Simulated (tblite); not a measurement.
# GFN1-xTB run of C2H6FGeO− (SMILES CC[O][GeH-][F])

Aim: the vertical ionisation energy of C2H6FGeO− at GFN1-xTB, from 2 runs. 

The calculation is run with tblite 0.8.0.

6 further runs of the same task are left out: 1 that didn't finish, 5 set aside as unsound or not needed.

## 1. Starting point

C2H6FGeO− has 11 atoms, charge -1, and is taken as a singlet. As SMILES, `CC[O][GeH-][F]`. The shape comes from GFN2-xTB, which is rough for such elements, and wasn't checked as a minimum. This is one conformer, not always the lowest.

Bond lengths: C1–C2 1.527 Å, C2–O3 1.379 Å, O3–Ge4 1.896 Å, Ge4–F5 1.997 Å, C1–H6 1.089 Å, C1–H7 1.091 Å, C1–H8 1.085 Å, C2–H9 1.101 Å, C2–H10 1.110 Å. Some angles: C1–C2–O3 112.8°, C2–O3–Ge4 124.4°, O3–Ge4–F5 100.8°, C1–C2–H9 108.2°, C1–C2–H10 109.4°, O3–C2–H9 110.4°, O3–C2–H10 108.2°, C2–C1–H6 110.2°, C2–C1–H7 110.8°, C2–C1–H8 107.9°. A long bond or contact: Ge4–H11 1.986 Å.

## 2. Energy and gradient at GFN1-xTB

Input file calc.py:

```python
import json
import numpy as np
from tblite.interface import Calculator

symbols = ["C", "C", "O", "Ge", "F", "H", "H", "H", "H", "H", "H"]
numbers = np.array([6, 6, 8, 32, 9, 1, 1, 1, 1, 1, 1])
positions = np.array([  # bohr
    [-0.000359, 2.402730, 0.429213],
    [1.533286, 0.009260, 0.925474],
    [1.799265, -1.476424, -1.199825],
    [-0.714128, -3.713520, -2.431737],
    [-3.327751, -1.258425, -3.606240],
    [0.902930, 3.533108, -1.034720],
    [-0.182132, 3.523886, 2.149167],
    [-1.856883, 1.836058, -0.233136],
    [0.595358, -1.060533, 2.443586],
    [3.448845, 0.535435, 1.599445],
    [-2.198432, -4.331574, 0.958771],
])

calculator = Calculator("GFN1-xTB", numbers, positions, charge=-1, uhf=0)
res = calculator.singlepoint()

print(f"E(total): {res.get('energy') * 27.211386:.8f} eV")
eps = np.atleast_2d(res.get("orbital-energies")) * 27.211386
occ = np.atleast_2d(res.get("orbital-occupations"))
filled = occ.sum(axis=0) if eps.shape[0] == 1 else occ[0]
homo = np.nonzero(filled > 0.5)[0].max()
print(f"HOMO {eps[0, homo]:.4f} eV")
if homo + 1 < eps.shape[1]:
    print(f"LUMO {eps[0, homo + 1]:.4f} eV, gap {eps[0, homo + 1] - eps[0, homo]:.4f} eV")
mu = res.get("dipole") * 2.541746
print(f"dipole: {np.linalg.norm(mu):.4f} D, components " + " ".join(f"{c:.4f}" for c in mu))
q = res.get("charges")
g = res.get("gradient")
print("atom     charge      dE/dx        dE/dy        dE/dz   (Eh/bohr)")
for i, s in enumerate(symbols):
    print(f"{s:<2}{i + 1:<3} {q[i]:9.4f} {g[i, 0]:12.7f} {g[i, 1]:12.7f} {g[i, 2]:12.7f}")
print(f"gradient norm {np.linalg.norm(g):.6f} Eh/bohr")
out = {k: np.asarray(res.get(k)).tolist() for k in ("energy", "gradient", "charges", "dipole", "orbital-energies", "orbital-occupations")}
out.update(symbols=symbols, positions=(positions * 0.529177210903).tolist())
json.dump(out, open("results.json", "w"))
```

Launch:

```console
$ python calc.py
```

The program printed:

```text
------------------------------------------------------------
  cycle        total energy    energy error   density error
------------------------------------------------------------
      1     -18.99293235045  -1.9094343E+01   5.3366806E-01
      2     -19.19546155922  -2.0252921E-01   2.7709312E-01
      3     -19.20313308046  -7.6715212E-03   1.1675513E-01
      4     -19.20419011185  -1.0570314E-03   2.8193275E-02
      5     -19.20625644519  -2.0663333E-03   5.0064399E-03
      6     -19.20629068105  -3.4235865E-05   1.9793769E-03
      7     -19.20629877786  -8.0968110E-06   1.0124093E-03
      8     -19.20629940986  -6.3199630E-07   8.4094681E-05
      9     -19.20629942067  -1.0806019E-08   1.9290186E-05
------------------------------------------------------------

 total:                                   0.005 sec
E(total): -522.63002717 eV
HOMO -4.8060 eV
LUMO -0.3360 eV, gap 4.4699 eV
dipole: 9.4252 D, components 3.4919 6.4629 5.9052
atom     charge      dE/dx        dE/dy        dE/dz   (Eh/bohr)
C 1     -0.1088   -0.0001427    0.0010929    0.0017086
C 2      0.2260   -0.0038090    0.0019896   -0.0028511
O 3     -0.5603    0.0059176    0.0079107    0.0111652
Ge4      0.2356    0.0154707   -0.0050160   -0.0374657
F 5     -0.4922   -0.0069461    0.0057194   -0.0051364
H 6      0.0021   -0.0002810   -0.0005952    0.0003257
H 7     -0.0267    0.0003531   -0.0007372   -0.0007818
H 8      0.0440    0.0020041   -0.0007787    0.0007666
H 9     -0.0266    0.0003488   -0.0013230   -0.0046904
H 10    -0.0498    0.0021071   -0.0014726   -0.0013085
H 11    -0.2434   -0.0150227   -0.0067899    0.0382676
gradient norm 0.061676 Eh/bohr
```

Run time: 0.12 s. Hardware: 1 thread of Intel Xeon Platinum 8375C at 2.90GHz (Ice Lake), shared host.

## 3. Doublet neutral C2H6FGeO: energy and one-electron properties at GFN1-xTB

Input file xtb_job.py:

```python
"""GFN1-xTB solvation energies"""
import json
import numpy as np
from tblite.interface import Calculator

symbols = ["C", "C", "O", "Ge", "F", "H", "H", "H", "H", "H", "H"]
numbers = np.array([6, 6, 8, 32, 9, 1, 1, 1, 1, 1, 1])
positions = np.array([  # bohr
    [-0.000359, 2.402730, 0.429213],
    [1.533286, 0.009260, 0.925474],
    [1.799265, -1.476424, -1.199825],
    [-0.714128, -3.713520, -2.431737],
    [-3.327751, -1.258425, -3.606240],
    [0.902930, 3.533108, -1.034720],
    [-0.182132, 3.523886, 2.149167],
    [-1.856883, 1.836058, -0.233136],
    [0.595358, -1.060533, 2.443586],
    [3.448845, 0.535435, 1.599445],
    [-2.198432, -4.331574, 0.958771],
])

def energy(solvent=None):
    xtb = Calculator("GFN1-xTB", numbers, positions, charge=0, uhf=1)
    xtb.set("verbosity", 0)
    if solvent:
        xtb.add("alpb-solvation", solvent)
    return xtb.singlepoint()

res = energy()
solvents = ["octanol", "cs2", "acetonitrile", "hexadecane", "dioxane", "nitromethane"]
runs = [energy(s) for s in solvents]
print(f"gas phase: E = {res.get('energy'):.8f} Eh, dipole {np.linalg.norm(res.get('dipole')) * 2.541746:.3f} D")
print("solvent          dG(solv)/kcal/mol   dipole/D")
for s, x in zip(solvents, runs):
    print(f"{s:<14} {(x.get('energy') - res.get('energy')) * 627.5095:12.4f} {np.linalg.norm(x.get('dipole')) * 2.541746:12.3f}")
out = {k: np.asarray(res.get(k)).tolist() for k in ("energy", "gradient", "charges", "dipole", "orbital-energies", "orbital-occupations")}
out.update(symbols=symbols, positions=(positions * 0.529177210903).tolist(), state_energies=[float(x.get("energy")) for x in runs], state_dipoles=[float(np.linalg.norm(x.get("dipole"))) for x in runs])
json.dump(out, open("results.json", "w"))
```

Launch:

```console
$ python xtb_job.py
```

The program printed:

```text
gas phase: E = -18.91233368 Eh, dipole 2.937 D
solvent          dG(solv)/kcal/mol   dipole/D
octanol             -5.3874        3.264
cs2                 -6.0205        3.233
acetonitrile        -6.4907        3.348
hexadecane          -4.4448        3.141
dioxane             -7.2063        3.309
nitromethane        -6.0456        3.416
```

Wall time 0.16 s (1 thread of Intel Xeon Platinum 8375C at 2.90GHz (Ice Lake), shared host).

Atomic charges (e):

```tsv
atom	Mulliken
C1	-0.108
C2	+0.223
O3	-0.497
Ge4	+0.634
F5	-0.362
H6	+0.041
H7	+0.021
H8	+0.053
H9	+0.007
H10	+0.022
H11	-0.034
```

## 4. Results

Level: GFN1-xTB.

| quantity | value |
| --- | --- |
| singlet C2H6FGeO−: total energy | -19.20630 Eh |
| singlet C2H6FGeO−: HOMO energy | -4.81 eV |
| singlet C2H6FGeO−: LUMO energy | -0.34 eV |
| singlet C2H6FGeO−: HOMO–LUMO gap | 4.47 eV |
| singlet C2H6FGeO−: largest force on an atom | 2.143 eV/Å |
| doublet neutral C2H6FGeO: total energy | -18.91233 Eh |
| doublet neutral C2H6FGeO: dipole moment | 2.94 D |
| doublet neutral C2H6FGeO: HOMO energy (as the program lists it) | -11.17 eV |
| doublet neutral C2H6FGeO: LUMO energy (as the program lists it) | -6.76 eV |
| doublet neutral C2H6FGeO: largest force on an atom | 3.076 eV/Å |
| vertical detachment energy (to the doublet neutral) | 7.999 eV |

Removing an electron at fixed nuclei costs 8.00 eV (184 kcal/mol). The largest force (singlet C2H6FGeO−) is 2.14 eV/Å: the shape isn't a stationary point for this species at this level. xTB total energies overstate such differences by several eV unless an empirical shift is taken off; none is applied here. Mulliken charges (singlet C2H6FGeO−) run from -0.56 on O3 to +0.24 on Ge4.
